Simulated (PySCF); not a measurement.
**Si2H4F2 (SMILES F[SiH2][SiH2]F) at CIS/pcseg-2 (spin of roots singlet)**

Wanted: the vertical excitations of Si2H4F2. Input form: a Python script.

The calculation is run with PySCF 2.14.0.

1 further run of the same task is left out (set aside as unsound or not needed).

### Step 1. The system as given

Si2H4F2: 8 atoms, total charge 0, spin state singlet. As SMILES, `F[SiH2][SiH2]F`. Geometry: relaxed at PBE0-D4/def2-TZVP. This is one conformer, not always the lowest.

Bond lengths: F1–Si2 1.605 Å, Si2–Si3 2.350 Å, Si3–F4 1.605 Å, Si2–H5 1.485 Å, Si2–H6 1.487 Å, Si3–H7 1.487 Å, Si3–H8 1.485 Å. Some angles: F1–Si2–Si3 110.4°, Si2–Si3–F4 110.4°, F1–Si2–H5 108.0°, F1–Si2–H6 108.1°, Si3–Si2–H5 111.7°, Si3–Si2–H6 109.2°, Si2–Si3–H7 109.2°, Si2–Si3–H8 111.7°, F4–Si3–H7 108.1°, F4–Si3–H8 108.0°.

### Step 2. The vertical excitations at CIS/pcseg-2 (spin of roots singlet)

File job.py:

```python
from pyscf import gto, scf, tdscf

system = gto.M(
    atom='''
F     -3.656242     2.278632    -0.518730
Si    -0.676144     2.131800     0.023433
Si     0.677656    -2.096840     0.083337
F      0.531013    -3.291903    -2.700041
H      0.642696     3.617314    -1.959646
H     -0.188595     3.295115     2.535257
H      3.353886    -2.199641     0.936170
H     -0.901588    -3.669659     1.789193
''',
    verbose=4,
    unit='bohr',
    max_memory=1860,
    basis='pcseg-2',
    spin=0,
)

mf = scf.RHF(system)
mf.conv_tol = 1e-10
mf.kernel()
if not mf.converged:
    mf = mf.newton().run(mf.mo_coeff, mf.mo_occ)

energy = mf.e_tot
print('E = %.10f Eh' % energy)

td = tdscf.TDA(mf)
td.nstates = 3
td.kernel()
td.analyze()
roots = td.e * 27.211386
osc = td.oscillator_strength()
print('state   eV      nm      f')
for i, (w, f) in enumerate(zip(roots, osc), 1):
    print('%3d %9.4f %8.1f %9.5f' % (i, w, 1239.842 / w, f))
```

Launch:

```console
$ OMP_NUM_THREADS=1 python job.py
```

Log:

```text
PySCF version 2.14.0

[INPUT] num. atoms = 8
[INPUT] num. electrons = 50
[INPUT] charge = 0
[INPUT] spin (= nelec alpha-beta = 2S) = 0
[INPUT] symmetry False subgroup None
[INPUT] Mole.unit = bohr
[INPUT] Symbol           X                Y                Z      unit          X                Y                Z       unit  Magmom
[INPUT]  1 F     -1.934799944009   1.205800126473  -0.274500094621 AA   -3.656242000000   2.278632000000  -0.518730000000 Bohr   0.0
[INPUT]  2 Si    -0.357799996100   1.128099978239   0.012400209583 AA   -0.676144000000   2.131800000000   0.023433000000 Bohr   0.0
[INPUT]  3 Si     0.358600112043  -1.109599942945   0.044100041226 AA    0.677656000000  -2.096840000000   0.083337000000 Bohr   0.0
[INPUT]  4 F      0.280999978302  -1.742000048159  -1.428800165750 AA    0.531013000000  -3.291903000000  -2.700041000000 Bohr   0.0
[INPUT]  5 H      0.340100076749   1.914200133542  -1.037000004671 AA    0.642696000000   3.617314000000  -1.959646000000 Bohr   0.0
[INPUT]  6 H     -0.099800176093   1.743699765361   1.341600228225 AA   -0.188595000000   3.295115000000   2.535257000000 Bohr   0.0
[INPUT]  7 H      1.774800039224  -1.163999889405   0.495399829547 AA    3.353886000000  -2.199641000000   0.936170000000 Bohr   0.0
[INPUT]  8 H     -0.477099823239  -1.941899914647   0.946800161538 AA   -0.901588000000  -3.669659000000   1.789193000000 Bohr   0.0

nuclear repulsion = 221.605024105246
number of shells = 28
number of NR pGTOs = 290
number of NR cGTOs = 184
basis = pcseg-2
ecp = {}

******** <class 'pyscf.scf.hf.RHF'> ********
method = RHF
initial guess = minao
damping factor = 0
level_shift factor = 0
DIIS = <class 'pyscf.scf.diis.CDIIS'>
diis_start_cycle = 1
diis_space = 8
diis_damp = 0
SCF conv_tol = 1e-10
SCF conv_tol_grad = None
SCF max_cycles = 50
direct_scf = True
direct_scf_tol = 1e-13
Set gradient conv threshold to 1e-05
Initial guess from minao.
init E= -779.068274505841
  HOMO = -0.285192171309488  LUMO = 0.0140348692528018  gap/eV = 8.14238
cycle= 1 E= -779.186524831446  delta_E= -0.118  |g|= 0.675  |ddm|= 2.12
  HOMO = -0.445703307055497  LUMO = 0.0480940166302002  gap/eV = 13.43691
cycle= 2 E= -779.263559400268  delta_E= -0.077  |g|= 0.432  |ddm|= 0.584
  HOMO = -0.426465518913174  LUMO = 0.067699654031171  gap/eV = 13.44692
cycle= 3 E= -779.290774816852  delta_E= -0.0272  |g|= 0.0514  |ddm|= 0.206
  HOMO = -0.417151489943366  LUMO = 0.0776017015732214  gap/eV = 13.46292
cycle= 4 E= -779.29190715583  delta_E= -0.00113  |g|= 0.0111  |ddm|= 0.0773
  HOMO = -0.421149953754821  LUMO = 0.0762109694182174  gap/eV = 13.53388
cycle= 5 E= -779.291970419059  delta_E= -6.33e-05  |g|= 0.00208  |ddm|= 0.0177
  HOMO = -0.421450781267364  LUMO = 0.0760936354223366  gap/eV = 13.53887
cycle= 6 E= -779.291973411863  delta_E= -2.99e-06  |g|= 0.000458  |ddm|= 0.00441
  HOMO = -0.421483865805861  LUMO = 0.076101630705915  gap/eV = 13.53999
cycle= 7 E= -779.291973580092  delta_E= -1.68e-07  |g|= 0.000109  |ddm|= 0.00117
  HOMO = -0.421481726613038  LUMO = 0.0761038153687767  gap/eV = 13.53999
cycle= 8 E= -779.2919735917  delta_E= -1.16e-08  |g|= 3.23e-05  |ddm|= 0.000318
  HOMO = -0.421481435737526  LUMO = 0.0761031459798438  gap/eV = 13.53997
cycle= 9 E= -779.291973592722  delta_E= -1.02e-09  |g|= 7.97e-06  |ddm|= 8.59e-05
  HOMO = -0.421480878501546  LUMO = 0.0761033576722491  gap/eV = 13.53996
cycle= 10 E= -779.291973592797  delta_E= -7.56e-11  |g|= 1.8e-06  |ddm|= 2.37e-05
  HOMO = -0.421480983013749  LUMO = 0.0761033004725889  gap/eV = 13.53996
Extra cycle  E= -779.291973592795  delta_E= 2.5e-12  |g|= 8.3e-07  |ddm|= 3.88e-06
converged SCF energy = -779.291973592795
E = -779.2919735928 Eh

******** <class 'pyscf.tdscf.rhf.TDA'> for <class 'pyscf.scf.hf.RHF'> ********
nstates = 3 singlet
deg_eia_thresh = 1.000e-03
wfnsym = None
conv_tol = 1e-05
eigh lindep = 1e-12
eigh level_shift = 0
eigh max_cycle = 100

Excitation energies (eV)
[7.24264695 7.73271677 9.17964847]

** Singlet excitation energies and oscillator strengths **
      25 -> 26        0.67914
      25 -> 36        0.12216
      25 -> 27       -0.65986
      25 -> 29        0.11915
      25 -> 38        0.11184
      23 -> 27        0.36228
      24 -> 26        0.56393

** Transition electric dipole moments (AU) **
state          X           Y           Z        Dip. S.      Osc.
  1        -0.2431     -0.0815     -0.2585      0.1326      0.0235
  2         0.2631      0.3469     -0.3567      0.3167      0.0600
  3         0.1542      0.0528      0.1762      0.0576      0.0130

** Transition velocity dipole moments (imaginary part, AU) **
state          X           Y           Z        Dip. S.      Osc.
  1         0.0010      0.0003      0.0010      0.0000      0.0000
  2         0.0126      0.0263     -0.0202      0.0013      0.0029
  3         0.0182      0.0066      0.0203      0.0008      0.0015

** Transition magnetic dipole moments (imaginary part, AU) **
state          X           Y           Z
  1         0.3850      0.1291      0.4094
  2         0.4375      0.3970     -0.5366
  3         0.3624      0.1862      0.3917
state   eV      nm      f
  1    7.2426    171.2   0.02352
  2    7.7327    160.3   0.06001
  3    9.1796    135.1   0.01296
```

Run time: 3.7 min. Hardware: 1 thread of Arm Neoverse V1, shared host; peak memory 1.3 GiB.

The roots found:

| excited state | energy (eV) | strength |
| --- | --- | --- |
| 1 | 7.243 | 0.0235 |
| 2 | 7.733 | 0.0600 |
| 3 | 9.180 | 0.0130 |

### Step 3. Results

Level: CIS/pcseg-2 (spin of roots singlet).

| quantity | value |
| --- | --- |
| ground-state or mean-field energy | -779.29197 Eh |
| dipole moment (Hartree–Fock density) | 2.15 D |
| HOMO energy (Hartree–Fock orbitals) | -11.47 eV |
| LUMO energy (Hartree–Fock orbitals) | 2.07 eV |
| HOMO–LUMO gap (Hartree–Fock orbitals) | 13.54 eV |
| lowest singlet excitation energy | 7.24 eV |

**Reading.** The brightest of the 3 transitions from the ground state lies at 7.73 eV (160 nm, f = 0.060); the lowest, at 7.24 eV, has f = 0.024. The basis has no diffuse functions, so Rydberg states are missing or pushed up, and the true lowest state may lie lower.
